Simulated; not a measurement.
# CF3 (SMILES F[C](F)F) at U-r2SCAN/def2-SVPD

Aim: the electronic atomisation energy of CF3 at U-r2SCAN/def2-SVPD, from 3 runs. 

Program for the calculation: unnamed code.

### 1 The structure to begin with

The species is CF3 (4 atoms), meant as a doublet with charge 0. As SMILES, `F[C](F)F`. Geometry: relaxed at PBE0-D4/def2-TZVP.

Bond lengths: F1–C2 1.313 Å, C2–F3 1.313 Å, C2–F4 1.313 Å. Angles: F1–C2–F3 111.4°, F1–C2–F4 111.4°, F3–C2–F4 111.4°.

### 2 A single-point energy at U-r2SCAN/def2-SVPD

File input.yaml:

```yaml
crystal:
  periodic: [false, false, false]
  atoms:
    - symbol: F
      position_ang: [-1.227500, 0.024900, 0.265400]
    - symbol: C
      position_ang: [-0.039500, -0.059500, -0.286700]
    - symbol: F
      position_ang: [0.658900, -1.044900, 0.227300]
    - symbol: F
      position_ang: [0.608100, 1.079500, -0.205900]
basis:
  gaussian:
    orbitals: def2-SVPD
output: {orbitals: {seedname: orbitals}}
magnetization:
  spin_polarized: true
  initial_magnetization: 1
hamiltonian:
  xc: r2scan
accuracy: high
```

Launch:

```bash
$ dft run input.yaml --threads 1 --pin off --max-ram 3480MiB --events-out events.jsonl --progress --plain --runs-dir runs
```

What it wrote:

```text
Warning: RAYON_NUM_THREADS=1 ignored (pool sized by the plan → 1); use --threads N
Functional definition: r2SCAN
  name "r2SCAN"
  parameter k0 = 0.174
  parameter k1 = 0.065
  parameter a1 = 4.9479
  exchange = r2scan_x(k0 = k0, k1 = k1, a1 = a1)
  correlation = r2scan_c
1772 factors; integrals over basis functions are off by at most 3.1e-9 eV
mean field evaluation 1: about -9173.6771 eV, gradient 2.4e1 eV
mean field evaluation 2: about -9171.4464 eV, gradient 3.6e1 eV
mean field evaluation 4: about -9175.2718 eV, gradient 7.0e-1 eV
mean field evaluation 8: about -9175.2756 eV, gradient 1.9e-2 eV
mean field evaluation 16: about -9175.2756 eV, gradient 5.4e-6 eV
mean field -9175.27559849 eV, -337.1851590194 hartree, gradient 2.8e-8 eV, S^2 0.752427; 0 other end points of the search recorded, 0 dependent functions left out
reference -9175.27560320 eV, -337.1851591924 hartree; 17, 16 occupied and 72, 73 virtual orbitals, 1772 factors
Total energy: -9175.27560320 eV, -337.1851591924 hartree
```

It took 12 s on 1 thread of Arm Neoverse V1, shared host; peak memory 0.33 GiB.

### 3 The C atom at the same level

File input.yaml:

```yaml
crystal:
  periodic: [false, false, false]
  atoms:
    - {symbol: C, position_ang: [0.000000, 0.000000, 0.000000]}
basis:
  gaussian: {orbitals: def2-SVPD}
magnetization: {spin_polarized: true, initial_magnetization: 2}
hamiltonian: {xc: r2scan}
accuracy: high
```

Run the same way, it converges to -37.78828 Eh (log not shown).

### 4 The F atom

File molecule.yaml:

```yaml
crystal:
  periodic: [false, false, false]
  atoms:
    - {symbol: F, position_ang: [0.000000, 0.000000, 0.000000]}
basis:
  gaussian:
    orbitals: def2-SVPD
magnetization:
  spin_polarized: true
  initial_magnetization: 1
hamiltonian:
  xc: r2scan
accuracy: high
```

Run the same way, it converges to -99.60884 Eh (log not shown).

### 5 Outcome

At U-r2SCAN/def2-SVPD:

| quantity | value |
| --- | --- |
| molecule: total energy | -337.18516 Eh |
| molecule: HOMO energy (highest over α and β) | -6.80 eV |
| molecule: LUMO energy (lowest over α and β) | -2.92 eV |
| molecule: ⟨S²⟩ | 0.752 |
| C atom: total energy | -37.78828 Eh |
| C atom: ⟨S²⟩ | 2.006 |
| F atom: total energy | -99.60884 Eh |
| F atom: ⟨S²⟩ | 0.752 |
| electronic atomisation energy | 15.521 eV |

**Reading.** Taking the molecule apart into free atoms costs 15.52 eV (1498 kJ/mol), before zero-point energy and without spin-orbit coupling.
